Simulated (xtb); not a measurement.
# C3H7ClSi (SMILES C=C(C)[SiH2]Cl) at GFN0-xTB

Aim: the vertical singlet–triplet gap of C3H7ClSi at GFN0-xTB, from 2 runs. 

Program for the calculation: xtb 6.7.1.

16 further runs of the same task are left out: 16 set aside as unsound or not needed.

### 1 The structure to begin with

The species is C3H7ClSi (12 atoms), meant as a singlet with charge 0. SMILES: `C=C(C)[SiH2]Cl`. The shape is that of a GFN2-xTB optimisation. This is one conformer, not always the lowest.

Bond lengths: C1–C2 1.328 Å, C2–C3 1.507 Å, C2–Si4 1.890 Å, Si4–Cl5 2.023 Å, C1–H6 1.080 Å, C1–H7 1.077 Å, C3–H8 1.089 Å, C3–H9 1.087 Å, C3–H10 1.089 Å, Si4–H11 1.463 Å, Si4–H12 1.459 Å. Some angles: C1–C2–C3 120.2°, C1–C2–Si4 122.1°, C3–C2–Si4 117.8°, C2–Si4–Cl5 108.5°, C2–C1–H6 122.0°, C2–C1–H7 122.1°, C2–C3–H8 110.3°, C2–C3–H9 111.6°, C2–C3–H10 110.3°, C2–Si4–H11 110.0°.

### 2 Energy and gradient at GFN0-xTB

geom.xyz reads:

```xyz
12

C      0.39679     0.78433     1.37840
C      0.01264     0.22769     0.23598
C     -1.29040     0.63203    -0.40335
Si     1.05105    -1.08718    -0.63808
Cl    -0.01431    -2.80520    -0.70502
H     -0.19980     1.53133     1.88106
H      1.32226     0.52044     1.86127
H     -1.29230     1.70016    -0.61543
H     -1.46291     0.09714    -1.33388
H     -2.12200     0.42410     0.26837
H      1.30959    -0.68260    -2.02013
H      2.28940    -1.34224     0.09082
```

On the command line:

```sh
$ xtb geom.xyz --json --grad --gfn 0 --parallel 1 > run.log
```

Output:

```text
* xtb version 6.7.1
[...]
          :  # basis functions                  46          :
[...]
          :  # electrons                        30          :
[...]
 Zeroth order Hamiltonian       ...        0 min,  0.001 sec ( 11.589%)
[...]
         ::                     SUMMARY                     ::
         :::::::::::::::::::::::::::::::::::::::::::::::::::::
         :: total energy             -16.357119642846 Eh    ::
         :: gradient norm              0.017551701869 Eh/a0 ::
         :: HOMO-LUMO gap              4.288619147780 eV    ::
         ::.................................................::
         :: H0 energy                -16.491424791560 Eh    ::
         :: repulsion energy           0.207492690564 Eh    ::
         :: electrostat energy        -0.069583307542 Eh    ::
         :: -> Gsolv                   0.000000000000 Eh    ::
         ::    -> Gsasa                0.000000000000 Eh    ::
         ::    -> Gshift               0.000000000000 Eh    ::
         :: dispersion energy         -0.003604234308 Eh    ::
         :: short-range corr.          0.000000000000 Eh    ::
         :: add. restraining           0.000000000000 Eh    ::
         :: total charge              -0.000000000000 e     ::
         :::::::::::::::::::::::::::::::::::::::::::::::::::::
[...]
        15        2.0000           -0.4316971             -11.7471 (HOMO)
        16                         -0.2740932              -7.4585 (LUMO)
[...]
     #   Z          covCN         q      C6AA      α(0)
     1   6 C        2.862    -0.317    38.892    10.190
     2   6 C        2.833    -0.108    32.406     9.299
     3   6 C        3.766    -0.296    29.783     7.872
     4  14 Si       3.549     0.525   138.078    21.846
     5  17 Cl       0.804    -0.315   107.063    15.816
     6   1 H        0.926     0.156     1.355     1.820
     7   1 H        0.926     0.142     1.446     1.880
     8   1 H        0.925     0.122     1.601     1.979
     9   1 H        0.925     0.117     1.636     2.000
    10   1 H        0.925     0.132     1.520     1.928
    11   1 H        0.918    -0.079     4.892     3.459
    12   1 H        0.919    -0.079     4.875     3.453
[...]
     #   Z sym  total        # sym  WBO       # sym  WBO       # sym  WBO
 ---------------------------------------------------------------------------
     1   6 C    3.993 --     2 C    1.935     7 H    0.971     6 H    0.970
     2   6 C    3.887 --     1 C    1.935     3 C    1.016     4 Si   0.906
     3   6 C    3.979 --     2 C    1.016     9 H    0.973     8 H    0.969
                            10 H    0.969
     4  14 Si   3.921 --     5 Cl   1.116     2 C    0.906    11 H    0.887
                            12 H    0.886
     5  17 Cl   1.172 --     4 Si   1.116
     6   1 H    0.985 --     1 C    0.970
     7   1 H    0.989 --     1 C    0.971
     8   1 H    0.984 --     3 C    0.969
     9   1 H    0.984 --     3 C    0.973
    10   1 H    0.984 --     3 C    0.969
    11   1 H    0.919 --     4 Si   0.887
[...]
          | TOTAL ENERGY              -16.357119642846 Eh   |
          | GRADIENT NORM               0.017551701869 Eh/α |
          | HOMO-LUMO GAP               4.288619147780 eV   |
           -------------------------------------------------
[...]
```

Standard error:

```text
normal termination of xtb
```

It took 0.074 s on 1 thread of AMD EPYC, shared host.

### 3 The triplet

mol.xyz reads:

```xyz
12
C3H7ClSi
C      0.39679000     0.78433000     1.37840000
C      0.01264000     0.22769000     0.23598000
C     -1.29040000     0.63203000    -0.40335000
Si     1.05105000    -1.08718000    -0.63808000
Cl    -0.01431000    -2.80520000    -0.70502000
H     -0.19980000     1.53133000     1.88106000
H      1.32226000     0.52044000     1.86127000
H     -1.29230000     1.70016000    -0.61543000
H     -1.46291000     0.09714000    -1.33388000
H     -2.12200000     0.42410000     0.26837000
H      1.30959000    -0.68260000    -2.02013000
H      2.28940000    -1.34224000     0.09082000
```

On the command line:

```sh
$ xtb --chrg 0 -u 2 --gfn0 --grad -- mol.xyz > mol.out
```

Output:

```text
* xtb version 6.7.1
[...]
[WARNING] Please study the warnings concerning your input carefully
-1- prog_main_parseArguments: The use of '--gfn0' is discouraged, please use '--gfn 0' next time
########################################################################
[...]
          :  # basis functions                  46          :
[...]
          :  # electrons                        30          :
[...]
 Zeroth order Hamiltonian       ...        0 min,  0.001 sec ( 14.029%)
[...]
         ::                     SUMMARY                     ::
         :::::::::::::::::::::::::::::::::::::::::::::::::::::
         :: total energy             -16.199531871652 Eh    ::
         :: gradient norm              0.124735817949 Eh/a0 ::
         :: HOMO-LUMO gap              1.441605816013 eV    ::
         ::.................................................::
         :: H0 energy                -16.333837020367 Eh    ::
         :: repulsion energy           0.207492690564 Eh    ::
         :: electrostat energy        -0.069583307542 Eh    ::
         :: -> Gsolv                   0.000000000000 Eh    ::
         ::    -> Gsasa                0.000000000000 Eh    ::
         ::    -> Gshift               0.000000000000 Eh    ::
         :: dispersion energy         -0.003604234308 Eh    ::
         :: short-range corr.          0.000000000000 Eh    ::
         :: add. restraining           0.000000000000 Eh    ::
         :: total charge              -0.000000000000 e     ::
         :::::::::::::::::::::::::::::::::::::::::::::::::::::
[...]
        16        1.0000           -0.2740932              -7.4585 (HOMO)
        17                         -0.2211152              -6.0169 (LUMO)
[...]
     #   Z          covCN         q      C6AA      α(0)
     1   6 C        2.862    -0.317    38.892    10.190
     2   6 C        2.833    -0.108    32.406     9.299
     3   6 C        3.766    -0.296    29.783     7.872
     4  14 Si       3.549     0.525   138.078    21.846
     5  17 Cl       0.804    -0.315   107.063    15.816
     6   1 H        0.926     0.156     1.355     1.820
     7   1 H        0.926     0.142     1.446     1.880
     8   1 H        0.925     0.122     1.601     1.979
     9   1 H        0.925     0.117     1.636     2.000
    10   1 H        0.925     0.132     1.520     1.928
    11   1 H        0.918    -0.079     4.892     3.459
    12   1 H        0.919    -0.079     4.875     3.453
[...]
     #   Z sym  total        # sym  WBO       # sym  WBO       # sym  WBO
 ---------------------------------------------------------------------------
     1   6 C    3.585 --     2 C    1.518     7 H    0.958     6 H    0.928
                             4 Si   0.118
     2   6 C    3.517 --     1 C    1.518     3 C    1.010     4 Si   0.816
     3   6 C    3.972 --     2 C    1.010    10 H    0.966     9 H    0.964
                             8 H    0.957
     4  14 Si   3.856 --     5 Cl   1.108    12 H    0.877    11 H    0.864
                             2 C    0.816     1 C    0.118
     5  17 Cl   1.297 --     4 Si   1.108
     6   1 H    0.981 --     1 C    0.928
     7   1 H    0.987 --     1 C    0.958
     8   1 H    0.987 --     3 C    0.957
     9   1 H    0.983 --     3 C    0.964
    10   1 H    0.987 --     3 C    0.966
[...]
          | TOTAL ENERGY              -16.199531871652 Eh   |
          | GRADIENT NORM               0.124735817949 Eh/α |
          | HOMO-LUMO GAP               1.441605816013 eV   |
           -------------------------------------------------
[...]
```

Standard error:

```text
normal termination of xtb
```

It took 0.085 s on 1 thread of AMD EPYC, shared host.

### 4 What came out

Level: GFN0-xTB.

```
                                        quantity         value
                           singlet: total energy  -16.35712 Eh
                          singlet: dipole moment        0.98 D
                            singlet: HOMO energy     -11.75 eV
                            singlet: LUMO energy      -7.46 eV
                          singlet: HOMO–LUMO gap       4.29 eV
                      singlet: dispersion energy  -9.46 kJ/mol
               singlet: largest force on an atom    0.490 eV/Å
         singlet: mean polarisability (D4 model)    81.5 bohr³
                           triplet: total energy  -16.19953 Eh
                          triplet: dipole moment        2.96 D
            triplet: HOMO energy (partly filled)      -7.46 eV
                            triplet: LUMO energy      -6.02 eV
                      triplet: dispersion energy  -9.46 kJ/mol
               triplet: largest force on an atom    4.676 eV/Å
         triplet: mean polarisability (D4 model)    81.5 bohr³
vertical energy of the triplet above the singlet      4.288 eV
```

**Reading.** The method runs without spin polarisation, so open shells lack the exchange term that lowers high spin: such gaps come out too high and can have the wrong sign. The largest force (singlet) is 0.49 eV/Å: the shape isn't a stationary point for this species at this level. At this shape the triplet lies 4.29 eV (414 kJ/mol) above the singlet.
